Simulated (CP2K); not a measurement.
# CH4ClGeNO (SMILES O=C[NH][GeH2][Cl]) at AM1, part 2 of 2

CP2K 2026.2.

## 3. The triplet

File molecule.xyz:

```xyz
9

O      0.295630     1.802310     0.202450
C      0.124990     0.982120     1.075460
N     -0.008780    -0.316300     0.774870
Ge     0.047490    -0.642780    -1.066550
Cl    -1.724920     0.062910    -1.890450
H      0.076240     1.249090     2.144160
H     -0.160880    -0.986640     1.512050
H      1.270920     0.001600    -1.635190
H      0.079310    -2.152300    -1.116800
```

File cp2k_ase.py:

```python
import numpy as np
from ase.io import read
from ase.calculators.cp2k import CP2K

atoms = read("molecule.xyz")
atoms.set_cell([13.0, 14.0, 14.0])
atoms.center()
cp2k_input = """
&FORCE_EVAL
  METHOD QS
  &DFT
    MULTIPLICITY 3
    UKS T
    &QS
      METHOD AM1
      EPS_DEFAULT 1.0E-10
      &SE
        &COULOMB
          CUTOFF [angstrom] 50
          RC_RANGE [angstrom] 0
        &END COULOMB
        &EXCHANGE
          CUTOFF [angstrom] 50
          RC_RANGE [angstrom] 0
        &END EXCHANGE
      &END SE
    &END QS
    &POISSON
      PERIODIC NONE
      POISSON_SOLVER ANALYTIC
    &END POISSON
    &SCF
      SCF_GUESS ATOMIC
      EPS_SCF 1.0E-06
      MAX_SCF 100
      ADDED_MOS 2
      &DIAGONALIZATION
        ALGORITHM STANDARD
      &END DIAGONALIZATION
      &MIXING
        METHOD DIRECT_P_MIXING
        ALPHA 0.4
      &END MIXING
    &END SCF
    &PRINT
      &MOMENTS
        PERIODIC F
        REFERENCE COM
        MAX_MOMENT 1
      &END MOMENTS
      &MO ON
        ENERGIES T
        OCCUPATION_NUMBERS T
        NDIGITS 6
        &EACH
          QS_SCF 0
        &END EACH
        ADD_LAST NUMERIC
      &END MO
      &HIRSHFELD OFF
      &END HIRSHFELD
    &END PRINT
  &END DFT
  &SUBSYS
  &END SUBSYS
&END FORCE_EVAL
"""
cp2k = CP2K(command="cp2k.psmp -s", label="run", inp=cp2k_input, basis_set=None, basis_set_file=None, potential_file=None, pseudo_potential=None, xc=None, cutoff=None, max_scf=None, charge=None, uks=False,
            force_eval_method=None, print_level="LOW", poisson_solver=None, stress_tensor=False)
atoms.calc = cp2k
print("E / eV:", round(atoms.get_potential_energy(), 6))
forces = atoms.get_forces()
print(np.array2string(forces, precision=5, suppress_small=True))
print("largest force / (eV/A): %.4f" % np.linalg.norm(forces, axis=1).max())
```

The run is started by

```
$ OMP_NUM_THREADS=1 python cp2k_ase.py
```

Standard output:

```text
E / eV: -1164.352562
[[ 0.63557  3.30494 -3.35764]
 [-0.44547 -1.82777  3.28534]
 [-0.40488 -1.47701  0.68477]
 [ 1.05307 -1.04197  1.40806]
 [-1.61288  0.67442 -0.81058]
 [-0.0167   0.1152   0.65152]
 [ 0.15365  0.50869 -1.03467]
 [ 0.67184  0.42345 -0.52845]
 [-0.03421 -0.67994 -0.29834]]
largest force / (eV/A): 4.7540
```

run.out:

```text
CP2K| version string:                                       CP2K version 2026.2
 CP2K| Input file name                                                   run.inp

 GLOBAL| Basis set file name                                           BASIS_SET
 GLOBAL| Potential file name                                           POTENTIAL
 GLOBAL| Coordinate file name                                      __STD_INPUT__
 GLOBAL| Method name                                                        CP2K
 GLOBAL| Project name                                                        run
 GLOBAL| Run type                                                   ENERGY_FORCE
 GLOBAL| FFT library                                                       FFTW3
 GLOBAL| Diagonalization library                                       ScaLAPACK
 GLOBAL| Global print level                                                  LOW
 GLOBAL| Total number of message passing processes                             1
 GLOBAL| Number of threads for this process                                    1
 GLOBAL| CPU model name                          AMD EPYC 7R43 64-Core Processor

 GENERATE|  Preliminary Number of Bonds generated:                             0
 GENERATE|  Achieved consistency in connectivity generation.

 *** WARNING in qs_kind_types.F:2264 :: Information provided in the input ***
 *** file regarding BASIS for KIND <O> will be ignored!                   ***

 *** WARNING in qs_kind_types.F:2264 :: Information provided in the input ***
 *** file regarding BASIS for KIND <C> will be ignored!                   ***

 *** WARNING in qs_kind_types.F:2264 :: Information provided in the input ***
 *** file regarding BASIS for KIND <N> will be ignored!                   ***

 *** WARNING in qs_kind_types.F:2264 :: Information provided in the input ***
 *** file regarding BASIS for KIND <Ge> will be ignored!                  ***

 *** WARNING in qs_kind_types.F:2264 :: Information provided in the input ***
 *** file regarding BASIS for KIND <Cl> will be ignored!                  ***

 *** WARNING in qs_kind_types.F:2264 :: Information provided in the input ***
 *** file regarding BASIS for KIND <H> will be ignored!                   ***

                                   2008 - 2015

 SEMIEMPIRICAL|                             Coulomb Integral cutoff/taper values
 SEMIEMPIRICAL| Cutoff [a.u.]                                             94.486
 SEMIEMPIRICAL| Taper  [a.u.]                                             94.486
 SEMIEMPIRICAL| Range  [a.u.]                                              0.000

 SEMIEMPIRICAL|                            Exchange Integral cutoff/taper values
 SEMIEMPIRICAL| Cutoff [a.u.]                                             94.486
 SEMIEMPIRICAL| Taper  [a.u.]                                             94.486
 SEMIEMPIRICAL| Range  [a.u.]                                              0.000

 TOTAL NUMBERS AND MAXIMUM NUMBERS

  Total number of            - Atomic kinds:                                   6
                             - Atoms:                                          9
                             - Shell sets:                                    14
                             - Shells:                                        14
                             - Primitive Cartesian functions:                 84
                             - Cartesian basis functions:                     24
                             - Spherical basis functions:                     24

  Maximum angular momentum of the orbital basis functions:                     1

 SCF PARAMETERS         Density guess:                                    ATOMIC
                        --------------------------------------------------------
                        max_scf:                                             100
                        max_scf_history:                                       0
                        max_diis:                                              4
                        --------------------------------------------------------
                        eps_scf:                                        1.00E-06
                        eps_scf_history:                                0.00E+00
                        eps_diis:                                       1.00E-01
                        eps_eigval:                                     1.00E-05
                        --------------------------------------------------------
                        level_shift [a.u.]:                             0.000000
                        added MOs                                         2    2
                        --------------------------------------------------------
                        Mixing method:                           DIRECT_P_MIXING
                        --------------------------------------------------------
                        No outer SCF

 Extrapolation method: initial_guess

 Spin 1

 Number of electrons:                                                         16
 Number of occupied orbitals:                                                 16
 Number of molecular orbitals:                                                18

 Spin 2

 Number of electrons:                                                         14
 Number of occupied orbitals:                                                 14
 Number of molecular orbitals:                                                16

 Number of orbital functions:                                                 24
 Number of independent orbital functions:                                     24

 SCF WAVEFUNCTION OPTIMIZATION

  Step     Update method      Time    Convergence         Total energy    Change
  ------------------------------------------------------------------------------
     1 P_Mix/Diag. 0.40E+00    0.0     0.40235920       -36.7465349528 -3.67E+01
     2 P_Mix/Diag. 0.40E+00    0.0     0.22809086       -38.7513020224 -2.00E+00
     3 P_Mix/Diag. 0.40E+00    0.0     0.15387733       -40.1884000528 -1.44E+00
     4 P_Mix/Diag. 0.40E+00    0.0     0.10387706       -41.1463594121 -9.58E-01
     5 P_Mix/Diag. 0.40E+00    0.0     0.10591200       -41.7611480195 -6.15E-01
     6 P_Mix/Diag. 0.40E+00    0.0     0.11200291       -42.1475943848 -3.86E-01
     7 P_Mix/Diag. 0.40E+00    0.0     0.10990906       -42.3877802564 -2.40E-01
     8 P_Mix/Diag. 0.40E+00    0.0     0.10374702       -42.5362507159 -1.48E-01
     9 P_Mix/Diag. 0.40E+00    0.0     0.09596569       -42.6279075487 -9.17E-02
    10 DIIS/Diag.  0.53E-02    0.0     0.32592631       -42.6846118325 -5.67E-02
    11 P_Mix/Diag. 0.40E+00    0.0     0.01206346       -42.7880724746 -1.03E-01
    12 DIIS/Diag.  0.94E-03    0.0     0.01824235       -42.7881907022 -1.18E-04
    13 DIIS/Diag.  0.20E-02    0.0     0.01260571       -42.7887567325 -5.66E-04
    14 DIIS/Diag.  0.24E-02    0.0     0.00136958       -42.7884399850  3.17E-04
    15 DIIS/Diag.  0.24E-02    0.0     0.00059969       -42.7884711430 -3.12E-05
    16 DIIS/Diag.  0.24E-02    0.0     0.04260542       -42.7884583550  1.28E-05
    17 DIIS/Diag.  0.49E-03    0.0     0.00266318       -42.7891330629 -6.75E-04
    18 DIIS/Diag.  0.34E-03    0.0     0.00330772       -42.7891435315 -1.05E-05
    19 DIIS/Diag.  0.29E-03    0.0     0.00178916       -42.7891513408 -7.81E-06
    20 DIIS/Diag.  0.28E-03    0.0     0.00153459       -42.7891539825 -2.64E-06
    21 DIIS/Diag.  0.27E-03    0.0     0.00272520       -42.7891557176 -1.74E-06
    22 DIIS/Diag.  0.25E-03    0.0     0.00793475       -42.7891584316 -2.71E-06
    23 DIIS/Diag.  0.18E-03    0.0     0.00941364       -42.7891646100 -6.18E-06
    24 DIIS/Diag.  0.10E-03    0.0     0.00812293       -42.7891692233 -4.61E-06
    25 DIIS/Diag.  0.35E-04    0.0     0.00257774       -42.7891710037 -1.78E-06
    26 DIIS/Diag.  0.15E-04    0.0     0.00092686       -42.7891711676 -1.64E-07
    27 DIIS/Diag.  0.11E-04    0.0     0.00053449       -42.7891711834 -1.58E-08
    28 DIIS/Diag.  0.80E-05    0.0     0.00015778       -42.7891711808  2.54E-09
    29 DIIS/Diag.  0.69E-05    0.0     0.00003205       -42.7891711788  2.08E-09
    30 DIIS/Diag.  0.68E-05    0.0     0.00005109       -42.7891711787  8.04E-11
    31 DIIS/Diag.  0.68E-05    0.0     0.00007555       -42.7891711802 -1.56E-09
    32 DIIS/Diag.  0.63E-05    0.0     0.00014625       -42.7891711822 -1.98E-09
    33 DIIS/Diag.  0.53E-05    0.0     0.00029052       -42.7891711854 -3.20E-09
    34 DIIS/Diag.  0.31E-05    0.0     0.00015929       -42.7891711897 -4.24E-09
    35 DIIS/Diag.  0.18E-05    0.0     0.00009270       -42.7891711909 -1.25E-09
    36 DIIS/Diag.  0.88E-06    0.0     0.00004114       -42.7891711913 -3.98E-10
    37 DIIS/Diag.  0.46E-06    0.0     0.00002681       -42.7891711914 -1.01E-10
    38 DIIS/Diag.  0.33E-06    0.0     0.00001277       -42.7891711914 -3.68E-11
    39 DIIS/Diag.  0.28E-06    0.0     0.00001762       -42.7891711915 -1.14E-11
    40 DIIS/Diag.  0.21E-06    0.0     0.00002590       -42.7891711915 -6.81E-12
    41 DIIS/Diag.  0.23E-06    0.0     0.00000766       -42.7891711915  1.03E-11
    42 DIIS/Diag.  0.21E-06    0.0     0.00000297       -42.7891711915 -5.73E-12
    43 DIIS/Diag.  0.18E-06    0.0     0.00000061       -42.7891711915 -1.98E-12

  *** SCF run converged in    43 steps ***

  Core-core repulsion energy [eV]:                           2084.18630154230232
  Core Hamiltonian energy [eV]:                             -1881.23104992446406
  Two-electron integral energy [eV]:                        -2734.61562762529502
  Electronic energy [eV]:                                   -3248.53886373711157

  Total energy [eV]:                                        -1164.35256219480925

  Atomic reference energy [eV]:                              1164.88467188143409
  Heat of formation [kcal/mol]:                                12.27074185243782

 MO| ALPHA EIGENVALUES AND OCCUPATION NUMBERS
 MO|
 MO|  Index      Eigenvalue [a.u.]        Eigenvalue [eV]             Occupation
 MO|      1              -1.469380             -39.983856               1.000000
 MO|      2              -1.444707             -39.312489               1.000000
 MO|      3              -1.226163             -33.365603               1.000000
 MO|      4              -0.824960             -22.448297               1.000000
 MO|      5              -0.681660             -18.548918               1.000000
 MO|      6              -0.593491             -16.149700               1.000000
 MO|      7              -0.585534             -15.933183               1.000000
 MO|      8              -0.553047             -15.049174               1.000000
 MO|      9              -0.549099             -14.941750               1.000000
 MO|     10              -0.512746             -13.952517               1.000000
[... 4 lines of this table left out ...]
 MO|     15              -0.376423             -10.242991               1.000000
 MO|     16              -0.287053              -7.811097               1.000000
 MO|     17               0.021213               0.577242               0.000000
 MO|     18               0.037221               1.012831               0.000000
 MO| Sum:                                                              16.000000
 MO| E(Fermi):           -0.287053 a.u.         -7.811097 eV
 MO| Band gap:            0.308266 a.u.          8.388339 eV

 MO| BETA EIGENVALUES AND OCCUPATION NUMBERS
 MO|
 MO|  Index      Eigenvalue [a.u.]        Eigenvalue [eV]             Occupation
 MO|      1              -1.456484             -39.632954               1.000000
 MO|      2              -1.355652             -36.889154               1.000000
 MO|      3              -1.225554             -33.349012               1.000000
 MO|      4              -0.824760             -22.442860               1.000000
 MO|      5              -0.681111             -18.533973               1.000000
 MO|      6              -0.589674             -16.045856               1.000000
 MO|      7              -0.557382             -15.167128               1.000000
 MO|      8              -0.544612             -14.819645               1.000000
 MO|      9              -0.502772             -13.681134               1.000000
 MO|     10              -0.486882             -13.248727               1.000000
 MO|     11              -0.453762             -12.347501               1.000000
 MO|     12              -0.425510             -11.578726               1.000000
 MO|     13              -0.386014             -10.503987               1.000000
 MO|     14              -0.371272             -10.102815               1.000000
 MO|     15              -0.135726              -3.693287               0.000000
 MO|     16               0.006301               0.171446               0.000000
 MO| Sum:                                                              14.000000
 MO| E(Fermi):           -0.371272 a.u.        -10.102815 eV
 MO| Band gap:            0.235546 a.u.          6.409528 eV

 SE_DIPOLE| Dipole type                                             non-periodic
 SE_DIPOLE| Moment [a.u.]           0.53431761       1.02147876      -0.31005810
 SE_DIPOLE| Moment [Debye]          1.35809977       2.59633978      -0.78808902
 SE_DIPOLE| Derivative [a.u.]       0.00000000       0.00000000       0.00000000

 ENERGY| Total FORCE_EVAL ( QS ) energy [hartree]            -42.789171191463993

 -------------------------------------------------------------------------------
 -                                                                             -
 -                                T I M I N G                                  -
 -                                                                             -
 -------------------------------------------------------------------------------
 SUBROUTINE                       CALLS  ASD         SELF TIME        TOTAL TIME
                                MAXIMUM       AVERAGE  MAXIMUM  AVERAGE  MAXIMUM
 CP2K                                 1  1.0    0.068    0.068    0.220    0.220
 qs_forces                            1  2.0    0.000    0.000    0.136    0.136
 qs_energies                          1  3.0    0.000    0.000    0.133    0.133
 scf_env_do_scf                       1  4.0    0.000    0.000    0.131    0.131
 scf_env_do_scf_inner_loop           43  5.0    0.002    0.002    0.131    0.131
 qs_scf_new_mos                      43  6.0    0.000    0.000    0.100    0.100
 calculate_dm_sparse                 86  7.0    0.000    0.000    0.057    0.057
 cp_dbcsr_plus_fm_fm_t               86  8.0    0.001    0.001    0.057    0.057
 dbcsr_multiply_generic              86  9.0    0.002    0.002    0.044    0.044
 rebuild_ks_matrix                   44  6.9    0.000    0.000    0.025    0.025
 build_se_fock_matrix                44  7.9    0.000    0.000    0.025    0.025
 make_m2s                           172 10.0    0.001    0.001    0.025    0.025
 qs_ks_update_qs_env                 43  6.0    0.000    0.000    0.025    0.025
 build_fock_matrix_coulomb           44  8.9    0.005    0.005    0.019    0.019
 eigensolver_simple                  86  7.0    0.003    0.003    0.017    0.017
 -------------------------------------------------------------------------------

 -------------------------------------------------------------------------------
```

Run time: 1.7 s. Hardware: 1 thread of AMD EPYC 7R43 (Zen 3), shared host; peak memory 0.18 GiB.

## 4. Summary of results

The summary covers parts 1 to 2.

Level: AM1.

```
                                        quantity           value
                           singlet: total energy    -42.91820 Eh
                          singlet: dipole moment          4.32 D
                      singlet: heat of formation  -68.7 kcal/mol
                           triplet: total energy    -42.78917 Eh
                          triplet: dipole moment          3.03 D
     triplet: HOMO energy (highest over α and β)        -7.81 eV
      triplet: LUMO energy (lowest over α and β)        -3.69 eV
                      triplet: heat of formation   12.3 kcal/mol
vertical energy of the triplet above the singlet        3.511 eV
```

At this shape the triplet lies 3.51 eV (81 kcal/mol) above the singlet.
